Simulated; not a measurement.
# Ti2W3: further runs on a relaxed guess

The task, for Ti2W3: get its elastic tensor and repeat the electronic structure at other levels of theory.

Method: DFT PBE, scalar-relativistic, plane waves, PAW, unless a step names another level.

1 further run of the same task is left out (set aside as unsound or not needed).

## 1. Starting point

It takes space group Fmmm (No. 69, orthorhombic). Conventional cell: a = 3.173 Å, b = 4.549 Å, c = 22.800 Å, α = 90.00°, β = 90.00°, γ = 90.00°. Ti (site symmetry mm2) has 2 W at 2.74 Å and 6 Ti at 2.77 to 2.95 Å as nearest neighbours. Around W (site symmetry mmm) lie 8 W at 2.73 to 2.77 Å. W (site symmetry mm2) is surrounded by 6 W at 2.73 to 2.77 Å and 2 Ti at 2.74 Å.

Coordinates:

```cif
data_structure
_symmetry_space_group_name_H-M 'Fmmm'
_symmetry_Int_Tables_number 69
_cell_length_a 3.1725
_cell_length_b 4.5486
_cell_length_c 22.7996
_cell_angle_alpha 90.000
_cell_angle_beta 90.000
_cell_angle_gamma 90.000
_cell_volume 329.01
loop_
_atom_site_label
_atom_site_type_symbol
_atom_site_symmetry_multiplicity
_atom_site_Wyckoff_symbol
_atom_site_fract_x
_atom_site_fract_y
_atom_site_fract_z
_atom_site_occupancy
Ti1 Ti 8 i 0.00000 0.00000 0.19546 1
W1 W 4 a 0.00000 0.00000 0.00000 1
W2 W 8 i 0.50000 0.00000 0.09767 1
```

It is the end of an earlier relaxation with the same method, from a generated guess; it is a trial structure. At a tolerance of 0.05 Å it has space group Fmmm (No. 69); it has 16.45 Å³/atom, an uncorrected energy of +0.01 eV/atom over the elements and, on its mesh, gap none (metal).

## 2. Strained cells: the elastic tensor

Contents of input.yaml:

```yaml
crystal:
  lattice:
    - [0.0, 2.2716320363, 11.3906060416]
    - [1.590730973, 0.0, 11.3906060416]
    - [1.590730973, 2.2716320363, 0.0]
  atoms:
    - { symbol: Ti, position: [0.1958320644, 0.1958320644, 0.8041679356] }
    - { symbol: Ti, position: [0.8041679356, 0.8041679356, 0.1958320644] }
    - { symbol: W, position: [0.0, 0.0, 0.0] }
    - { symbol: W, position: [0.5977322942, 0.5977322942, 0.4022677058] }
    - { symbol: W, position: [0.4022677058, 0.4022677058, 0.5977322942] }
basis:
  ecutwfc: 420
kpoints:
  mp_grid: { grid: [14, 14, 14] }
hamiltonian:
  xc: pbe
scf:
  occupations: { method: fermi_dirac, width: 0.15 }
output:
  forces: true
  stress: true
  eigenvalues: true
elastic:
  mode: relaxed_ion
  amplitude: 0.005
  stencil: two_point
```

Launch:

```console
> dft run input.yaml --threads 4 --pin off --max-ram 8192MiB --backend cpu --events-out ev --progress --plain --runs-dir out
```

Log (excerpt; [...] marks lines left out):

```text
Warning: RAYON_NUM_THREADS=4 ignored (pool sized by the plan → 4); use --threads N
band count auto-derived: 44 (N_el = 66.0; filled up to band 33; 40 by the electrons, moments and atoms)
[...]
Pseudopotentials: kind: paw
Pseudopotential: Ti, paw, valence charge 12, recommended cutoff 420 eV (normal), Ti.paw
Pseudopotential: W, paw, valence charge 14, recommended cutoff 420 eV (normal), W.paw
Functional definition: PBE
[...]
Crystal: 5 atoms, lattice volume = 82.321 Å³
Basis set: ecut = 420 eV, 1629 PW (Γ), exchange–correlation on 160×160×40 points (8 copies of the dense FFT grid, shifted against one another)
Bands: 44, of which v1, the nominal top of the filled ones, is band 33 counted from 1 (32 counted from 0)
Symmetry: 8 space group operations
Space group: Fmmm (ITA 69), of the structure as read, at distance tolerance 4.4e-5 Å
k-points: 428 of 2744
[...]
SCF iter   1: F=—  HF=-36154.039237 eV  |F-HF|=—  |Δ(HF+E_count)|=         —  Δρ=1.47e-2  dr2=2.46e0  ethr=1.77e-3  ⟨swp⟩=4.5  Hψ=68013  notcnv=0
[...]
the search or the solves at the SCF's close seem to have found levels that the self-consistency loop had missed (the run counts 3). By its estimate they hold 1.81e-12 electrons. The energies and the density leave them out; if the run goes on with those levels, later outputs use [...]
         δ    σ_33 (GPa)             F (eV)   n_scf  n_hpsi   n_pw
    -5.000e-3      -1.4959      -36153.9658016      12  337161   1627   relax 4 steps, max|allowed force component| 3.10e-6 eV/Å
     5.000e-3       1.4394      -36153.9658661      12  337734   1643   relax 4 steps, max|allowed force component| 3.83e-6 eV/Å
  strain η (Voigt 23):  stress-route row diagonal C_44 = -5.59 GPa, energy-path curvature d²(F+E_count+ΔE)/dδ²/Ω₀ = -6.10 GPa
         δ    σ_23 (GPa)             F (eV)   n_scf  n_hpsi   n_pw
    -5.000e-3       0.0279      -36153.9677592      12  586231   1634   relax 7 steps, max|allowed force component| 1.91e-5 eV/Å
     5.000e-3      -0.0280      -36153.9677592      12  587208   1634   relax 4 steps, max|allowed force component| 1.33e-5 eV/Å
  strain η (Voigt 13):  stress-route row diagonal C_55 = 78.23 GPa, energy-path curvature d²(F+E_count+ΔE)/dδ²/Ω₀ = 78.25 GPa
         δ    σ_13 (GPa)             F (eV)   n_scf  n_hpsi   n_pw
    -5.000e-3      -0.3912      -36153.9672173      12  586892   1635   relax 4 steps, max|allowed force component| 6.40e-6 eV/Å
     5.000e-3       0.3912      -36153.9672173      14  666373   1635   relax 4 steps, max|allowed force component| 3.50e-6 eV/Å
  strain η (Voigt 12):  stress-route row diagonal C_66 = 79.14 GPa, energy-path curvature d²(F+E_count+ΔE)/dδ²/Ω₀ = 79.16 GPa
         δ    σ_12 (GPa)             F (eV)   n_scf  n_hpsi   n_pw
    -5.000e-3      -0.3957      -36153.9672109      12  587378   1636   relax 2 steps, max|allowed force component| 2.07e-5 eV/Å
     5.000e-3       0.3957      -36153.9672109      12  586911   1636   relax 3 steps, max|allowed force component| 8.24e-6 eV/Å
```

It took 29 min on 4 threads of Intel Xeon at 2.70GHz, shared host; peak memory 2.5 GiB.

## 3. Level of theory: r2SCAN

Contents of input.yaml:

```yaml
crystal:
  lattice:
    - [0.0, 2.2742909092, 11.3997820402]
    - [1.5862527022, 0.0, 11.3997820402]
    - [1.5862527022, 2.2742909092, 0.0]
  atoms:
    - { symbol: Ti, position: [0.1954580362, 0.1954580362, 0.8045419638] }
    - { symbol: Ti, position: [0.8045419638, 0.8045419638, 0.1954580362] }
    - { symbol: W, position: [0.0, 0.0, 0.0] }
    - { symbol: W, position: [0.5976668756, 0.5976668756, 0.4023331244] }
    - { symbol: W, position: [0.4023331244, 0.4023331244, 0.5976668756] }
basis:
  ecutwfc: 500
kpoints:
  mp_grid: { grid: [14, 14, 14] }
  band_path:
    path:
      - [[0.0, 0.0, 0.0], [0.5, 0.0, 0.5], [1.0, 0.5, 0.5], [0.5, 0.5, 0.0], [0.0, 0.0, 0.0], [0.0, 0.37645708, 0.37645708]]
      - [[1.0, 0.62354292, 0.62354292], [1.0, 0.5, 0.5]]
      - [[0.5, 0.0, 0.5], [0.5, 0.13322395, 0.63322395]]
      - [[0.5, 0.86677605, 0.36677605], [0.5, 0.5, 0.0]]
    npoints: 14
hamiltonian:
  xc: r2scan
scf:
  occupations: { method: gaussian, width: 0.1 }
  n_extra_bands: 12
output:
  forces: true
  stress: true
  eigenvalues: true
  populations: true
  dos: { projected: true, de: 0.02, nscf_kmesh: { grid: [17, 17, 17] } }
  bader: true
  write_density: true
  write_potential: true
  elf: true
  volumetric_format: npy
```

Launch:

```console
> dft run input.yaml --threads 4 --pin off --max-ram 8192MiB --backend cpu --events-out ev --progress --plain --runs-dir out
```

Log:

```text
Warning: RAYON_NUM_THREADS=4 ignored (pool sized by the plan → 4); use --threads N
basis.fft_grid_basis auto: the FFT boxes are laid along the combinations [[1, -1, 0], [0, 1, 0], [0, 0, 1]] of the cell's own vectors, 2.773, 11.510 and 2.773 Å long. The dense box has 24×90×24 points. Along the cell's own vectors, as sized, it would have 90×90×24, 3.75 times as many. basis.fft_grid_basis: typed keeps the cell's own vectors: state it where this run's energies or levels are differenced outside the engine with another run's, or held beside a run that keeps those vectors. Those combinations have planes normal to reciprocal vector 3, as the cell's own vectors have. Each planar average written beside output.write_density, output.write_potential has a row for each plane of the box: 24. The volumetric files lie along those combinations, not along the cell's own vectors: a cube or XSF file states them, and fields.json those of NumPy files.
scf.n_extra_bands = 12 over 33 filled bands (N_el = 66.0): the run solves 45 bands
Engine: dft, x86_64-unknown-linux-gnu
[... 1 set-up line as earlier in the session ...]
Pseudopotential: Ti, paw, valence charge 12, recommended cutoff 500 eV (meta_gga), Ti.paw
Pseudopotential: W, paw, valence charge 14, recommended cutoff 500 eV (meta_gga), W.paw
Functional definition: r2SCAN
  parameter k0 = 0.174
  parameter k1 = 0.065
  parameter a1 = 4.9479
  exchange = r2scan_x(k0 = k0, k1 = k1, a1 = a1)
  correlation = r2scan_c
Crystal: 5 atoms, lattice volume = 82.252 Å³
Basis set: ecut = 500 eV, 2069 PW (Γ), FFT grids on a1−a2, a2, a3, exchange–correlation on 96×360×96 points (64 copies of the dense FFT grid, shifted against one another)
Bands: 45, of which v1, the nominal top of the filled ones, is band 33 counted from 1 (32 counted from 0)
[... 1 set-up line as earlier in the session ...]
Space group: Fmmm (ITA 69), of the structure as read, at distance tolerance 4.3e-5 Å
k-points: 428 of 2744
Non-local potential: Ti, projectors of the file, l = 0: 3, l = 1: 2, l = 2: 3, l = 3: 1
Non-local potential: W, projectors of the file, l = 0: 3, l = 1: 2, l = 2: 2, l = 3: 1
PAW form: soft (Blöchl's): semilocal exchange-correlation on the pseudo side does not see the compensation charge
PAW frozen core: Ti, regenerated for the run's functional (the file was generated under x = pbe(κ = 0.804, μ = 0.2195149727645171), c = pbe(β = 0.06672455060314922))
PAW frozen core: W, regenerated for the run's functional (the file was generated under x = pbe(κ = 0.804, μ = 0.2195149727645171), c = pbe(β = 0.06672455060314922))
PAW one-centre angular grid: Ti, 590 points (default); XC on 160 Gauss nodes
PAW one-centre angular grid: W, 590 points (default); XC on 160 Gauss nodes
Initial density: superposition of atomic densities (neutral atoms: chi_scale 0, normalization atom), corrected by the library's trained network
Initial wavefunctions: pseudopotential atomic-orbital guess
Functional: x = r2scan, c = r2scan; τ floored in thin density (d = 2e-4 eV/Å³)
SCF iter   1: F=—  HF=-36200.471416 eV  |F-HF|=—  |Δ(HF+E_count)|=         —  Δρ=1.27e-2  dr2=2.00e-1  dr2_τ=1.56e-1  ethr=1.77e-3  ⟨swp⟩=4.8  Hψ=72127  notcnv=0  defer=85
preconditioner: auto → Kerker (q_TF=auto, 2.630 Å⁻¹)  [metal: Δε(μ)=0.000 eV  Ē_g=5.202 eV  σ=0.100 eV  W_gap=0.00  n_scr=24 (ndim 8)  ℏωp=20.9 eV  f_vac=0.000  D(μ)=5.20/eV (n_scr^D=58)]
SCF iter   2: F=—  HF=-36200.545458 eV  |F-HF|=—  |Δ(HF+E_count)|=   7.40e-2  Δρ=4.72e-3  dr2=1.76e-1  dr2_τ=5.15e-3  ethr=3.03e-4  ⟨swp⟩=2.0  Hψ=32976  notcnv=0  defer=1983
SCF iter   3: F=—  HF=-36200.543922 eV  |F-HF|=—  |Δ(HF+E_count)|=   1.54e-3  Δρ=3.25e-3  dr2=4.79e-2  dr2_τ=5.04e-4  ethr=2.67e-4  ⟨swp⟩=1.0  Hψ=17257  notcnv=0  defer=1983
SCF iter   4: F=—  HF=-36200.542970 eV  |F-HF|=—  |Δ(HF+E_count)|=   9.52e-4  Δρ=4.74e-4  dr2=2.23e-3  dr2_τ=7.89e-5  ethr=7.25e-5  ⟨swp⟩=1.1  Hψ=17548  notcnv=0  defer=1983
SCF iter   5: F=—  HF=-36200.542933 eV  |F-HF|=—  |Δ(HF+E_count)|=   3.72e-5  Δρ=1.87e-4  dr2=2.10e-5  dr2_τ=3.98e-6  ethr=3.37e-6  ⟨swp⟩=1.2  Hψ=17379  notcnv=0  defer=1983
SCF iter   6: F=—  HF=-36200.542941 eV  |F-HF|=—  |Δ(HF+E_count)|=   7.69e-6  Δρ=5.22e-5  dr2=4.82e-6  dr2_τ=8.57e-7  ethr=3.17e-8  ⟨swp⟩=2.6  Hψ=30645  notcnv=0  defer=1985
SCF iter   7: F=—  HF=-36200.542940 eV  |F-HF|=—  |Δ(HF+E_count)|=   1.98e-7  Δρ=1.36e-5  dr2=5.75e-7  dr2_τ=2.72e-8  ethr=7.30e-9  ⟨swp⟩=2.0  Hψ=22504  notcnv=0  defer=1986
SCF iter   8: F=-36200.542940 eV  HF=-36200.542941 eV  |F-HF|=1.70e-8  |Δ(HF+E_count)|=   1.79e-8  Δρ=3.24e-6  dr2=2.22e-8  dr2_τ=1.11e-9  ethr=1.52e-10  ⟨swp⟩=13.1  Hψ=117767  notcnv=0
SCF 1 converged in 8 iterations: F = -36200.542940 eV  dr2 = 2.22e-8
NSCF: frozen V_eff on 116 k-points
NSCF: frozen V_eff on 729 k-points
SCF converged after 8 iterations
Free energy (F): -36200.542940 eV
Harris-Foulkes:  -36200.542941 eV  (|F-HF|=1.70e-8)
Internal energy: -36200.516130 eV  (E = F + TS)
E sigma→0 (E₀):  -36200.529535 eV
Entropy (-TS):   -0.026810 eV (-5.362 meV/atom)
Fermi energy:    18.238006 eV
--- Per-component energies (eV) ---
  E_band       = -662.565323
  E_kinetic    = 1895.693756
  E_local      = -3756.135715  (includes V_loc(G=0)·N_el)
  E_nonlocal   = 18.317492
  E_hartree    = 1462.638949
  E_xc         = -932.355719
  E_vxc        = -1044.658567  (∫ρ·V_xc dr)
  E_paw        = -27892.852906  (= ΣΔE_a)
  E_vpaw       = -759.646752  (= ΣTr[D̂ρ^β])
  E_aug_tail   = 0.000036  (compensation charges beyond the density's cutoff)
  E_vtau       = 58.586737  (kinetic-family band-sum trace: ∫τ·v_τ [+ j·A + Jᵃ·Aᵃ] dr)
  E_ewald      = -6993.551261
  E_core_change = -2.270761  (= ΣΔE_core)
  E_smearing   = -0.026810  (= −TS)
  E_closure    = -0.000000  (closes the sum)
  Σ components = -36200.542940   (vs F -36200.542940, Δ=0.00e0)
--- Forces (eV/Å), atoms counted from 1 ---
  atom   1  Ti    -0.00000000     0.00000000    -0.05779621
  atom   2  Ti     0.00000000    -0.00000000     0.05779621
  atom   3  W      0.00000000    -0.00000000     0.00000000
  atom   4  W     -0.00000000     0.00000000    -0.10259930
  atom   5  W      0.00000000    -0.00000000     0.10259930
  max |Σ_I F_I| component: 2.78e-17 eV/Å
--- Stress (GPa, compression-positive) ---
       -2.359871       0.000000       0.000000
        0.000000      -2.589009      -0.000000
        0.000000      -0.000000      -3.052341
  P = ⅓ Tr σ = -2.6671 GPa (-26.671 kbar)
--- Band table (eV; the first three rows and the last of 428) ---
  k-point 0: bands = ["-57.4344", "-57.1897", "-57.1778", "-40.6047", "-40.5627", "-21.4572", "-20.8560", "-20.7469", "-20.4769", "-20.4565", "-20.4288", "-20.3423", "-20.2511", "-20.2510", "-15.8965", "-15.6377", "-15.5423", "-15.4834", "-15.3852", "-15.3837", "9.2149", "10.9696", "11.9415", "13.0621", "14.5936", "15.3326", "16.2158", "17.0764", "17.2374", "17.7336", "17.8240", "17.9984", "18.5354", "18.6969", "18.8874", "19.0295", "19.5915", "20.3143", "20.4556", "20.4718", "20.9805", "21.0879", "21.1611", "21.1628", "21.3890"]
  k-point 1: bands = ["-57.4306", "-57.1865", "-57.1751", "-40.5999", "-40.5590", "-21.4442", "-20.8944", "-20.7266", "-20.5100", "-20.5020", "-20.4035", "-20.3703", "-20.2744", "-20.2731", "-15.8904", "-15.6408", "-15.5542", "-15.5004", "-15.4007", "-15.3985", "9.3976", "11.1356", "12.1180", "13.1982", "14.7073", "15.3593", "16.2229", "17.0456", "17.1923", "17.3885", "17.8136", "17.9376", "18.5287", "18.5984", "18.7117", "19.0317", "19.8290", "20.3161", "20.3466", "20.4409", "20.8936", "21.0381", "21.1374", "21.1720", "21.4343"]
  k-point 2: bands = ["-57.4199", "-57.1774", "-57.1676", "-40.5864", "-40.5485", "-21.4087", "-20.9880", "-20.7022", "-20.6114", "-20.5694", "-20.4616", "-20.4067", "-20.3121", "-20.3036", "-15.8741", "-15.6614", "-15.5888", "-15.5641", "-15.4308", "-15.4224", "9.9176", "11.5845", "12.5951", "13.5814", "15.0067", "15.4063", "16.2109", "16.7692", "16.9218", "17.1162", "17.5188", "17.6106", "18.4394", "18.5308", "18.6287", "19.1258", "20.1567", "20.2293", "20.3261", "20.7295", "20.8011", "20.8551", "21.0543", "21.2260", "21.5261"]
  k-point 427: bands = ["-57.4344", "-57.1897", "-57.1778", "-40.6047", "-40.5627", "-21.4573", "-20.8556", "-20.7469", "-20.4769", "-20.4569", "-20.4288", "-20.3423", "-20.2511", "-20.2510", "-15.8961", "-15.6381", "-15.5423", "-15.4834", "-15.3852", "-15.3836", "9.2597", "10.7561", "12.1047", "13.2067", "14.5243", "15.3306", "16.2276", "17.0554", "17.0856", "17.2781", "17.8696", "18.3021", "18.5730", "18.6669", "19.0026", "19.2319", "19.2698", "20.5098", "20.6429", "20.8617", "20.9926", "21.0699", "21.1621", "21.1844", "21.3696"]
--- Löwdin populations: 5 sites ---
  site symbol       q [e]
     0     Ti     11.7817
     1     Ti     11.7817
     2      W     13.8502
     3      W     13.9308
     4      W     13.9308
  spilling = 0.010984 (of n_electrons = 66.000000)
--- Bader charges: 5 sites ---
  site symbol  charge [e]  shift [e]
     0     Ti      0.5545     0.0017
     1     Ti      0.5545     0.0017
     2      W      0.0111     0.0000
     3      W     -0.5601     0.0017
     4      W     -0.5601     0.0017
  estimated error of the sums over rays = 5.4e-4 e
```

It took 1.8 min on 4 threads of Intel Xeon at 2.70GHz, shared host; peak memory 2.4 GiB.

By site:

| atom | Löwdin electrons | Bader charge (e) | Bader volume (Å³) |
| --- | --- | --- | --- |
| Ti1 | 11.78 | +0.55 | 14.3 |
| Ti2 | 11.78 | +0.55 | 14.3 |
| W3 | 13.85 | +0.01 | 16.1 |
| W4 | 13.93 | -0.56 | 18.8 |
| W5 | 13.93 | -0.56 | 18.8 |

The Löwdin counts miss 0.72 of the 66 electrons, which the atomic orbitals do not span, so they are no charges.

bands.tsv at the labelled points (eV, zero at the Fermi level; the bands nearest the Fermi level):

```
point  band 29  band 30  band 31  band 32  band 33  band 34  band 35  band 36
    Γ    -1.00    -0.50    -0.41    -0.24     0.30     0.46     0.65     0.79
    Y    -1.59    -1.21    -0.67     0.51     0.97     1.22     1.33     2.84
    T    -2.12    -0.94    -0.02     0.00     1.48     1.68     1.69     1.89
    Z    -1.15    -0.96    -0.37     0.06     0.34     0.43     0.77     0.99
    Γ    -1.00    -0.50    -0.41    -0.24     0.30     0.46     0.65     0.79
   Σ0    -1.86    -1.37    -1.01    -0.66    -0.35    -0.24     2.49     2.60
   U0    -1.86    -1.37    -1.01    -0.66    -0.35    -0.24     2.49     2.60
    T    -2.12    -0.94    -0.02     0.00     1.48     1.68     1.69     1.89
    Y    -1.59    -1.21    -0.67     0.51     0.97     1.22     1.33     2.84
   C0    -1.74    -1.38    -1.37    -0.86    -0.27     0.97     1.05     2.31
   A0    -1.74    -1.38    -1.37    -0.86    -0.27     0.97     1.05     2.31
    Z    -1.15    -0.96    -0.37     0.06     0.34     0.43     0.77     0.99
```

States per cell in windows of 1 eV, from dos.tsv and pdos.tsv (zero at the Fermi level):

```csv
from,to,total,Ti 4s,Ti 3d,W 6s,W 5d
-8,-7,0.31,0.02,0.00,0.24,0.02
-7,-6,0.61,0.06,0.01,0.39,0.10
-6,-5,1.79,0.13,0.04,0.60,0.96
-5,-4,2.98,0.28,0.10,0.43,2.08
-4,-3,3.75,0.44,0.35,0.15,2.71
-3,-2,4.86,0.29,0.83,0.11,3.50
-2,-1,5.96,0.24,1.63,0.24,3.56
-1,0,5.45,0.14,2.78,0.20,1.91
0,1,3.80,0.07,2.24,0.08,1.05
1,2,3.60,0.02,1.51,0.04,1.95
2,3,6.42,0.03,3.27,0.04,2.97
```

The solved bands begin to run out at 3.0 eV, so nothing above is shown.

Below -8 eV lie 40 or so more states.

The maps below are laid out on this run's own conventional cell (a, b, c = 3.173, 4.549, 22.800 Å).

Density in a lattice plane of the grid's cell (edges 3.17 and 22.80 Å, at 0.000 of the third edge), which holds Ti and W.

Ten even steps from ' ' (0.17 e/Å³) to '@' (9.93 e/Å³):
```
            
    ==--==  
            
@@==      ==
            
    ==@@==  
            
--==      ==
            
    ==--==  
            
--==      ==
            
    ==@@==  
            
@@==      ==
            
    ==--==  
            
--==      ==
```
Columns run along the first of these edges and rows up along the second, over one cell in 6 and 20 even steps from the bottom left corner. Atoms in the plane (fractional): Ti at (0.00, 0.20), Ti at (0.50, 0.70), Ti at (0.00, 0.80), Ti at (0.50, 0.30), W at (0.00, 0.00), W at (0.50, 0.50), W at (0.00, 0.60), W at (0.50, 0.10), W at (0.00, 0.40), W at (0.50, 0.90).

ELF in the same plane.

Values, 12 rows by 6 columns:
```
0.43 0.19 0.67 0.39 0.67 0.19
0.56 0.33 0.29 0.58 0.29 0.33
0.15 0.19 0.19 0.15 0.19 0.19
0.58 0.29 0.33 0.56 0.33 0.29
0.39 0.67 0.19 0.43 0.19 0.67
0.40 0.15 0.64 0.00 0.64 0.15
0.39 0.67 0.19 0.43 0.19 0.67
0.58 0.29 0.33 0.56 0.33 0.29
0.15 0.19 0.19 0.15 0.19 0.19
0.56 0.33 0.29 0.58 0.29 0.33
0.43 0.19 0.67 0.39 0.67 0.19
0.00 0.64 0.15 0.40 0.15 0.64
```
Columns run along the first of these edges and rows up along the second, over one cell in 6 and 12 even steps from the bottom left corner. Atoms in the plane (fractional): Ti at (0.00, 0.20), Ti at (0.50, 0.70), Ti at (0.00, 0.80), Ti at (0.50, 0.30), W at (0.00, 0.00), W at (0.50, 0.50), W at (0.00, 0.60), W at (0.50, 0.10), W at (0.00, 0.40), W at (0.50, 0.90).

Both are smooth fields of the valence electrons: close to the nuclei they are not physical.

Outside the cores ELF peaks at 0.65 between the atoms, 1.8 Å from Ti.

(Continued in part 2 of 2.)
